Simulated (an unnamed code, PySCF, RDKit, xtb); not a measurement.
# Solving AlNH3BrO, step by step, part 2 of 2

Only the formula AlNH3BrO is given. Aim: find the structure of lowest free energy at 298.15 K, then its properties.

xtb, the unnamed code and PySCF; isolated molecules. Earlier steps stand in the parts before.

### Step 11. c381a at CCSD(T)/def2-TZVP

File input.yaml:

```yaml
crystal:
  periodic: [false, false, false]
  atoms:
    - {symbol: Al, position_ang: [-0.699075, -1.148089, -1.727556]}
    - {symbol: Br, position_ang: [0.278851, -0.056587, -0.000855]}
    - {symbol: N, position_ang: [-1.654556, 0.084899, -2.930391]}
    - {symbol: O, position_ang: [-0.414285, -0.494010, -3.360322]}
    - {symbol: H, position_ang: [-1.564354, 1.102965, -2.889046]}
    - {symbol: H, position_ang: [-1.313553, -2.580609, -1.534663]}
    - {symbol: H, position_ang: [-2.396241, -0.153464, -3.592399]}
basis:
  gaussian: {orbitals: def2-TZVP}
correlation: {method: ccsd_t, frozen_orbitals: {Br: 9, "N": 1, O: 1, Al: 5, H: 0}}
```

On the command line:

```sh
dft run input.yaml --threads 2 --pin off --max-ram 4350MiB --events-out events.jsonl --progress --plain --runs-dir runs
```

What it wrote, shortened:

```text
Warning: RAYON_NUM_THREADS=2 ignored (pool sized by the plan → 2); use --threads N
Functional definition: HF
  name "HF"
[...]
1106 factors; integrals over basis functions are off by at most 1.3e-3 eV
[...]
mean field -80151.80288117 eV, -2945.5244270396 hartree, gradient 9.9e-6 eV, S^2 0.000000; 0 other end points of the search recorded, 0 dependent functions left out
16 core orbitals not correlated: weight in the atoms' cores, before any rotation towards them, 1.000 or more for the frozen orbitals, at most 0.000 for the correlated occupied ones
reference -80151.80288117 eV, -2945.5244270396 hartree; 17, 17 occupied and 132, 132 virtual orbitals, 1106 factors
second order -21.57385115 eV of doubles, -0.00000000 eV of singles
cycle   1  -21.56484817 eV  change    9.0e-3 eV  update   9.2e-2
[...]
cycle   9  -22.17343838 eV  change   -1.7e-5 eV  update   2.0e-5
perturbative correction -0.80946004 eV, -0.0297471078 hartree
Total energy: -80174.78577959 eV, -2946.3690329783 hartree
```

Wall time 38 s (2 threads of Intel Xeon Platinum 8375C at 2.90GHz (Ice Lake), shared host); peak memory 1.4 GiB.

### Step 12. Putting it together

Energies in kcal/mol from c337; G adds the thermal terms to the CCSD(T)/def2-TZVP energy. The columns left of the relaxed level are at the tight-binding geometries.

```
label                   SMILES     spin  GFN2-xTB  HF/STO-3G  r2SCAN-D4/def2-SVP  PBE0-D3(BJ)/def2-SVP  HF/def2-TZVP  MP2/def2-TZVP  CCSD(T)/def2-TZVP     G  share at equilibrium     T1
 c337      [NH2][Al]([OH])[Br]  singlet       0.0        0.0                 0.0                   0.0           0.0            0.0                0.0   0.0               100.0 %  0.009
c381a  [Br][Al@@H-]1[NH2+][O]1  singlet      56.2       13.8                65.3                  64.3          74.0           74.4               70.3  70.1               < 0.1 %  0.010
c910b            N[O][AlH][Br]  singlet      52.2       51.6                81.4                  75.5          83.0           85.7               81.3  79.8               < 0.1 %  0.010
```

Lowest found: c337, `[NH2][Al]([OH])[Br]`, a singlet of point group Cs. Bond lengths: Al1–Br2 2.257 Å, Al1–N3 1.755 Å, Al1–O4 1.695 Å, N3–H5 1.013 Å, N3–H6 1.013 Å, O4–H7 0.958 Å. Angles: Br2–Al1–N3 119.2°, Br2–Al1–O4 121.4°, N3–Al1–O4 119.4°, Al1–N3–H5 124.3°, Al1–N3–H6 124.8°, Al1–O4–H7 125.7°, H5–N3–H6 110.8°.

```xyz
7

Al   -0.1078    0.0452   -0.4346
Br   -0.4630   -0.7664   -2.5103
N    -0.9951    1.4643    0.0937
O     0.9969   -0.6874    0.6219
H    -0.8966    1.8928    1.0065
H    -1.6723    1.9651   -0.4683
H     1.5262   -1.4614    0.4274
```

### Step 13. Density, orbitals and dipole (PBE0/def2-TZVPD)

File input.yaml:

```yaml
crystal:
  periodic: [false, false, false]
  atoms:
    - {symbol: Al, position_ang: [-0.107762, 0.045151, -0.434640]}
    - {symbol: Br, position_ang: [-0.462965, -0.766372, -2.510326]}
    - {symbol: N, position_ang: [-0.995055, 1.464285, 0.093668]}
    - {symbol: O, position_ang: [0.996864, -0.687369, 0.621890]}
    - {symbol: H, position_ang: [-0.896564, 1.892843, 1.006499]}
    - {symbol: H, position_ang: [-1.672308, 1.965073, -0.468265]}
    - {symbol: H, position_ang: [1.526198, -1.461392, 0.427416]}
basis:
  gaussian:
    orbitals: def2-TZVPD
magnetization:
  spin_polarized: false
  initial_magnetization: 0
hamiltonian:
  xc: pbe0
output: {forces: true, orbitals: {seedname: orbitals}}
```

On the command line:

```sh
dft run input.yaml --threads 2 --pin off --max-ram 4350MiB --events-out events.jsonl --progress --plain --runs-dir runs
```

What it wrote, shortened:

```text
Warning: RAYON_NUM_THREADS=2 ignored (pool sized by the plan → 2); use --threads N
[... 2 set-up lines as earlier in the session ...]
[...]
1282 factors; their error is unknown
[...]
mean field -80220.57953105 eV, -2948.0519223041 hartree, gradient 2.8e-5 eV, S^2 0.000000; 0 other end points of the search recorded, 0 dependent functions left out
[...]
reference -80220.57957511 eV, -2948.0519239236 hartree; 33, 33 occupied and 171, 171 virtual orbitals, 1282 factors
Total energy: -80220.57957511 eV, -2948.0519239236 hartree
Atom 0 at    -0.107762     0.045151    -0.434640 Å, force     0.112233    -0.067084     0.119138 eV/Å
Atom 1 at    -0.462965    -0.766372    -2.510326 Å, force     0.010384     0.010513     0.038947 eV/Å
Atom 2 at    -0.995055     1.464285     0.093668 Å, force    -0.082187     0.157440     0.092220 eV/Å
Atom 3 at     0.996864    -0.687369     0.621890 Å, force    -0.092572     0.036439    -0.129576 eV/Å
Atom 4 at    -0.896564     1.892843     1.006499 Å, force    -0.035437    -0.110596    -0.256097 eV/Å
Atom 5 at    -1.672308     1.965073    -0.468265 Å, force     0.196939    -0.149983     0.156057 eV/Å
Atom 6 at     1.526198    -1.461392     0.427416 Å, force    -0.109361     0.123272    -0.020689 eV/Å
Dipole moment:    -0.013170     0.111565     0.158117 e Å
```

Wall time 6.3 s (2 threads of Intel Xeon Platinum 8375C at 2.90GHz (Ice Lake), shared host); peak memory 0.57 GiB.

### Step 14. Frequencies after a tight-binding relaxation (GFN2-xTB)

File start.xyz:

```xyz
7
c337
Al    -0.107762     0.045151    -0.434640
Br    -0.462965    -0.766372    -2.510326
N     -0.995055     1.464285     0.093668
O      0.996864    -0.687369     0.621890
H     -0.896564     1.892843     1.006499
H     -1.672308     1.965073    -0.468265
H      1.526198    -1.461392     0.427416
```

On the command line:

```sh
xtb start.xyz --gfn 2 --ohess tight
```

What it wrote, shortened:

```text
* xtb version 6.7.1
[...]
          :  # basis functions                  31          :
[...]
          :  # electrons                        24          :
[...]
          :  Hamiltonian                  GFN2-xTB          :
[...]
          :  net charge                          0          :
          :  unpaired electrons                  0          :
[...]
   *** convergence criteria satisfied after 15 iterations ***
[...]
   *** GEOMETRY OPTIMIZATION CONVERGED AFTER 19 ITERATIONS ***
[...]
   *** convergence criteria satisfied after 3 iterations ***
[...]
         ::                     SUMMARY                     ::
         :::::::::::::::::::::::::::::::::::::::::::::::::::::
         :: total energy             -13.825497700779 Eh    ::
         :: gradient norm              0.000140085294 Eh/a0 ::
         :: HOMO-LUMO gap              4.060504698606 eV    ::
         ::.................................................::
         :: SCC energy               -13.930240306821 Eh    ::
         :: -> isotropic ES            0.078477811125 Eh    ::
         :: -> anisotropic ES         -0.000787301841 Eh    ::
         :: -> anisotropic XC         -0.014100949206 Eh    ::
         :: -> dispersion             -0.003423153599 Eh    ::
         :: repulsion energy           0.104742606042 Eh    ::
         :: add. restraining           0.000000000000 Eh    ::
         :: total charge              -0.000000000000 e     ::
         :::::::::::::::::::::::::::::::::::::::::::::::::::::
[...]
        12        2.0000           -0.3986578             -10.8480 (HOMO)
        13                         -0.2494371              -6.7875 (LUMO)
[...]
     #   Z          covCN         q      C6AA      α(0)
     1  13 Al       2.314     0.393   107.250    22.164
     2  35 Br       0.793    -0.186   189.807    22.212
     3   7 N        2.504    -0.406    30.590     8.214
     4   8 O        1.542    -0.465    22.230     6.361
     5   1 H        0.861     0.172     1.262     1.760
     6   1 H        0.861     0.177     1.229     1.737
     7   1 H        0.807     0.315     0.677     1.292
[...]
          | TOTAL ENERGY              -13.825497700782 Eh   |
          | TOTAL ENTHALPY            -13.779638821225 Eh   |
          | TOTAL FREE ENERGY         -13.818675845225 Eh   |
          | GRADIENT NORM               0.000140123611 Eh/α |
[...]
```

### Step 15. Electronic excitations (TD-CAM-B3LYP/def2-SVPD)

An in-house driver calls PySCF's response routines at TD-CAM-B3LYP/def2-SVPD; it has no typed input.

What it wrote:

```text
coarse grid: 31400 points
cycle   1  E = -2948.0169531405  dE = -8.332e-01  |g| = 8.098e-01  |ddm| = 3.923e+00
cycle   2  E = -2947.9084134381  dE =  1.085e-01  |g| = 1.121e+00  |ddm| = 2.266e+00
cycle   3  E = -2948.1497435068  dE = -2.413e-01  |g| = 7.799e-02  |ddm| = 1.220e+00
cycle   4  E = -2948.1508234281  dE = -1.080e-03  |g| = 4.103e-02  |ddm| = 1.727e-01
cycle   5  E = -2948.1511794996  dE = -3.561e-04  |g| = 8.461e-03  |ddm| = 4.357e-02
cycle   6  E = -2948.1511970847  dE = -1.759e-05  |g| = 2.618e-03  |ddm| = 1.603e-02
cycle   7  E = -2948.1511988370  dE = -1.752e-06  |g| = 8.195e-04  |ddm| = 4.922e-03
final grid: 63280 points
cycle   8  E = -2948.1512092448  dE = -1.024e-07  |g| = 7.492e-04  |ddm| = 3.286e-03
cycle   9  E = -2948.1512092295  dE =  1.536e-08  |g| = 8.077e-04  |ddm| = 1.442e-03
cycle  10  E = -2948.1512093438  dE = -1.143e-07  |g| = 7.305e-05  |ddm| = 7.313e-04
cycle  11  E = -2948.1512093450  dE = -1.182e-09  |g| = 2.002e-05  |ddm| = 9.665e-05
cycle  12  E = -2948.1512093452  dE = -1.792e-10  |g| = 1.563e-06  |ddm| = 5.919e-05
converged SCF energy = -2948.1512093452

Static polarisability (au): isotropic 56.991, principal 48.592 56.697 65.684

Singlet excitations
state   eV       nm        f      main configurations
  1   5.9075    209.9   0.01984   H->L 0.91
  2   6.7024    185.0   0.05450   H-1->L 0.89
  3   6.8148    181.9   0.04051   H-2->L 0.86
  4   7.4262    167.0   0.04391   H->L+2 0.35, H->L+3 0.25, H->L+4 0.21
  5   7.4342    166.8   0.08559   H->L+1 0.87
  6   7.5974    163.2   0.00018   H-1->L+1 0.96
  7   7.7833    159.3   0.16460   H-3->L 0.66, H-2->L+1 0.13
  8   7.8313    158.3   0.12084   H-4->L 0.68

Triplet excitations (Tamm-Dancoff, eV): 5.5409 6.4048 6.4203
```

The roots found:

```
excited state  energy (eV)  strength
            1        5.907    0.0198
            2        6.702    0.0545
            3        6.815    0.0405
            4        7.426    0.0439
            5        7.434    0.0856
            6        7.597    0.0002
            7        7.783    0.1646
            8        7.831    0.1208
```

### Step 16. NMR shieldings (GIAO PBE0/pcSseg-1)

An in-house driver calls PySCF's response routines at GIAO PBE0/pcSseg-1; it has no typed input.

What it wrote:

```text
coarse grid: 31400 points
cycle   1  E = -2947.5307032722  dE = -9.169e-01  |g| = 1.096e+00  |ddm| = 2.540e+00
cycle   2  E = -2947.2794431255  dE =  2.513e-01  |g| = 1.456e+00  |ddm| = 1.376e+00
cycle   3  E = -2947.6702540182  dE = -3.908e-01  |g| = 2.562e-01  |ddm| = 1.066e+00
cycle   4  E = -2947.6810780878  dE = -1.082e-02  |g| = 7.015e-02  |ddm| = 1.692e-01
cycle   5  E = -2947.6818774263  dE = -7.993e-04  |g| = 2.853e-02  |ddm| = 5.373e-02
cycle   6  E = -2947.6820401838  dE = -1.628e-04  |g| = 2.318e-03  |ddm| = 1.767e-02
cycle   7  E = -2947.6820412285  dE = -1.045e-06  |g| = 1.235e-03  |ddm| = 3.581e-03
final grid: 63280 points
cycle   8  E = -2947.6820613146  dE =  4.093e-08  |g| = 1.384e-03  |ddm| = 2.835e-03
cycle   9  E = -2947.6820611881  dE =  1.264e-07  |g| = 1.657e-03  |ddm| = 3.081e-03
cycle  10  E = -2947.6820618109  dE = -6.227e-07  |g| = 1.602e-04  |ddm| = 1.583e-03
cycle  11  E = -2947.6820618159  dE = -5.059e-09  |g| = 2.708e-05  |ddm| = 1.181e-04
cycle  12  E = -2947.6820618160  dE = -1.100e-10  |g| = 1.820e-06  |ddm| = 1.514e-05
converged SCF energy = -2947.6820618160

GIAO shielding tensors (ppm)
atom      isotropic    diamagn.    paramagn.     s11        s22        s33       span
  0 Al     426.191     795.864    -369.673    372.997    425.332    480.243    107.245
  1 Br    2822.097    3125.462    -303.365   2691.050   2727.549   3047.692    356.642
  2 N      252.117     316.843     -64.727    225.695    246.321    284.334     58.639
  3 O      299.918     388.408     -88.490    267.669    287.885    344.199     76.531
  4 H       30.741      30.179       0.562     23.215     25.870     43.139     19.924
  5 H       30.758      29.527       1.232     23.376     27.776     41.122     17.746
  6 H       29.473      30.791      -1.318     21.518     24.314     42.587     21.069
```

Isotropic shieldings (absolute, not shifts; non-relativistic, which misses 10 ppm and more beside bromine and heavier atoms):

```
atoms  shielding (ppm)
  Al1            426.2
  Br2           2822.1
   N3            252.1
   O4            299.9
   H5            30.74
   H6            30.76
   H7            29.47
```

### Step 17. The cation at the same geometry (PBE0/def2-TZVPD)

File input.yaml:

```yaml
crystal:
  periodic: [false, false, false]
  atoms:
    - {symbol: Al, position_ang: [-0.107762, 0.045151, -0.434640]}
    - {symbol: Br, position_ang: [-0.462965, -0.766372, -2.510326]}
    - {symbol: "N", position_ang: [-0.995055, 1.464285, 0.093668]}
    - {symbol: O, position_ang: [0.996864, -0.687369, 0.621890]}
    - {symbol: H, position_ang: [-0.896564, 1.892843, 1.006499]}
    - {symbol: H, position_ang: [-1.672308, 1.965073, -0.468265]}
    - {symbol: H, position_ang: [1.526198, -1.461392, 0.427416]}
basis:
  gaussian:
    orbitals: def2-TZVPD
total_charge: 1
magnetization:
  spin_polarized: true
  initial_magnetization: 1
hamiltonian:
  xc: pbe0
```

On the command line:

```sh
dft run input.yaml --threads 2 --pin off --max-ram 4350MiB --events-out events.jsonl --progress --plain --runs-dir runs
```

What it wrote:

```text
Warning: RAYON_NUM_THREADS=2 ignored (pool sized by the plan → 2); use --threads N
[... 2 set-up lines as earlier in the session ...]
  parameter a = 0.25
  parameter kappa = 0.804
  parameter beta = 0.06672455060314922
  exchange = (1 - a)*pbe_x(kappa = kappa, mu = beta*pi^2/3) + a*exact_x
  correlation = pbe_c(beta = beta)
1282 factors; their error is unknown
mean field evaluation 1: about -80186.3045 eV, gradient 8.0e1 eV
mean field evaluation 2: about -80045.1276 eV, gradient 1.6e2 eV
mean field evaluation 4: about -80202.3906 eV, gradient 3.9e1 eV
mean field evaluation 8: about -80210.2691 eV, gradient 2.8e0 eV
mean field evaluation 16: about -80210.6434 eV, gradient 8.9e-3 eV
mean field evaluation 32: about -80210.6434 eV, gradient 5.5e-5 eV
mean field -80210.64343282 eV, -2947.6867774292 hartree, gradient 5.6e-6 eV, S^2 0.760013; 7 other end points of the search recorded, 0 dependent functions left out
reference -80210.64347008 eV, -2947.6867787985 hartree; 33, 32 occupied and 171, 172 virtual orbitals, 1282 factors
Total energy: -80210.64347008 eV, -2947.6867787985 hartree
```

Run time: 36 s. Hardware: 2 threads of Intel Xeon Platinum 8375C at 2.90GHz (Ice Lake), shared host; peak memory 1.1 GiB.

Difference from the parent: 9.94 eV.

### Step 18. The anion at the same geometry (PBE0/def2-TZVPD)

File input.yaml:

```yaml
crystal:
  periodic: [false, false, false]
  atoms:
    - symbol: Al
      position_ang: [-0.107762, 0.045151, -0.434640]
    - symbol: Br
      position_ang: [-0.462965, -0.766372, -2.510326]
    - symbol: "N"
      position_ang: [-0.995055, 1.464285, 0.093668]
    - symbol: O
      position_ang: [0.996864, -0.687369, 0.621890]
    - symbol: H
      position_ang: [-0.896564, 1.892843, 1.006499]
    - symbol: H
      position_ang: [-1.672308, 1.965073, -0.468265]
    - symbol: H
      position_ang: [1.526198, -1.461392, 0.427416]
basis:
  gaussian:
    orbitals: def2-TZVPD
total_charge: -1
magnetization:
  spin_polarized: true
  initial_magnetization: 1
hamiltonian:
  xc: {name: PBE0}
scf:
  lower_state_search: off
```

On the command line:

```sh
dft run input.yaml --threads 2 --pin off --max-ram 4350MiB --events-out events.jsonl --progress --plain --runs-dir runs
```

What it wrote, shortened:

```text
Warning: RAYON_NUM_THREADS=2 ignored (pool sized by the plan → 2); use --threads N
[... 2 set-up lines as earlier in the session ...]
[...]
1282 factors; their error is unknown
[...]
mean field -80220.34072572 eV, -2948.0431463703 hartree, gradient 5.2e-6 eV, S^2 0.751299; 0 other end points of the search recorded, 0 dependent functions left out
reference -80220.34075764 eV, -2948.0431475434 hartree; 34, 33 occupied and 170, 171 virtual orbitals, 1282 factors
Total energy: -80220.34075764 eV, -2948.0431475434 hartree
Checks for a lower state left out: stability, starts, cluster_reference, orbital_swaps, neighbouring_geometries, increment
```

It took 7.5 s on 2 threads of Intel Xeon Platinum 8375C at 2.90GHz (Ice Lake), shared host; peak memory 0.68 GiB.

Parent less the species with the added electron: -0.24 eV. The extra electron isn't bound at this geometry, so the number measures the basis, not the molecule.

### Step 19. The triplet at the same geometry (PBE0/def2-TZVPD)

File input.yaml:

```yaml
crystal:
  periodic: [false, false, false]
  atoms:
    - {symbol: Al, position_ang: [-0.107762, 0.045151, -0.434640]}
    - {symbol: Br, position_ang: [-0.462965, -0.766372, -2.510326]}
    - {symbol: N, position_ang: [-0.995055, 1.464285, 0.093668]}
    - {symbol: O, position_ang: [0.996864, -0.687369, 0.621890]}
    - {symbol: H, position_ang: [-0.896564, 1.892843, 1.006499]}
    - {symbol: H, position_ang: [-1.672308, 1.965073, -0.468265]}
    - {symbol: H, position_ang: [1.526198, -1.461392, 0.427416]}
basis:
  gaussian:
    orbitals: def2-TZVPD
hamiltonian:
  xc: pbe0
magnetization:
  spin_polarized: true
  initial_magnetization: 2
```

On the command line:

```sh
dft run input.yaml --threads 2 --pin off --max-ram 4350MiB --events-out events.jsonl --progress --plain --runs-dir runs
```

What it wrote, shortened:

```text
Warning: RAYON_NUM_THREADS=2 ignored (pool sized by the plan → 2); use --threads N
[... 7 set-up lines as earlier in the session ...]
1282 factors; their error is unknown
mean field evaluation 1: about -80197.9565 eV, gradient 6.4e1 eV
mean field evaluation 2: about -80094.3155 eV, gradient 1.5e2 eV
mean field evaluation 4: about -80207.4265 eV, gradient 3.6e1 eV
mean field evaluation 8: about -80214.4588 eV, gradient 7.5e0 eV
mean field evaluation 16: about -80215.2394 eV, gradient 2.8e-3 eV
mean field evaluation 32: about -80214.5876 eV, gradient 4.2e0 eV
mean field -80215.23937327 eV, -2947.8556751256 hartree, gradient 3.4e-5 eV, S^2 2.003751; 5 other end points of the search recorded, 0 dependent functions left out
reference -80215.23942128 eV, -2947.8556768899 hartree; 34, 32 occupied and 170, 172 virtual orbitals, 1282 factors
Total energy: -80215.23942128 eV, -2947.8556768899 hartree
```

Wall time 21 s (2 threads of Intel Xeon Platinum 8375C at 2.90GHz (Ice Lake), shared host); peak memory 0.8 GiB.

It lies 5.34 eV above the singlet.

### Step 20. Summary of results

This closing draws on all 2 parts.

| quantity | value |
| --- | --- |
| lowest structure found | [NH2][Al]([OH])[Br], singlet, Cs |
| next finalist | [Br][Al@@H-]1[NH2+][O]1, singlet, 70.1 kcal/mol higher in G |
| share at equilibrium, among the finalists | 100.0 % |
| funnel | 19 starts, 10 minima at GFN2-xTB, 7 screening runs, 1 rescued, 3 relaxed, 3 ranked |
| harmonic wavenumbers, lowest and highest (PBE0-D3(BJ)/def2-SVP) | 154 and 3997 cm⁻¹ |
| rotational constants, same geometry | 0.2094, 0.06248, 0.04812 cm⁻¹ |
| dipole moment (PBE0/def2-TZVPD) | 0.93 D |
| HOMO energy (PBE0/def2-TZVPD) | -7.74 eV |
| LUMO energy (PBE0/def2-TZVPD) | -0.89 eV |
| HOMO–LUMO gap (PBE0/def2-TZVPD) | 6.84 eV |
| lowest excitation (TD-CAM-B3LYP/def2-SVPD) | 5.91 eV (f = 0.020) |
| lowest triplet excitation, same level, Tamm-Dancoff | 5.54 eV |
| vertical ionisation energy | 9.94 eV |
| vertical electron affinity | -0.24 eV (unbound: the value depends on the basis) |
| vertical triplet less singlet | +5.34 eV |

**Reading.** The search ends on `[NH2][Al]([OH])[Br]`. Among the finalists first place is clear (70.1 kcal/mol); structures outside the list aren't covered. GFN2-xTB, HF/STO-3G, r2SCAN-D4/def2-SVP, PBE0-D3(BJ)/def2-SVP, HF/def2-TZVP and MP2/def2-TZVP already put its bonding pattern lowest among the structures in one piece. Lowest found is not proven lowest: the search is finite, and each finalist counts with one conformer. Patterns outside the rules of the enumeration were met only by chance. The lowest isomer need not be the one that is made and kept in a bottle, which depends on barriers.
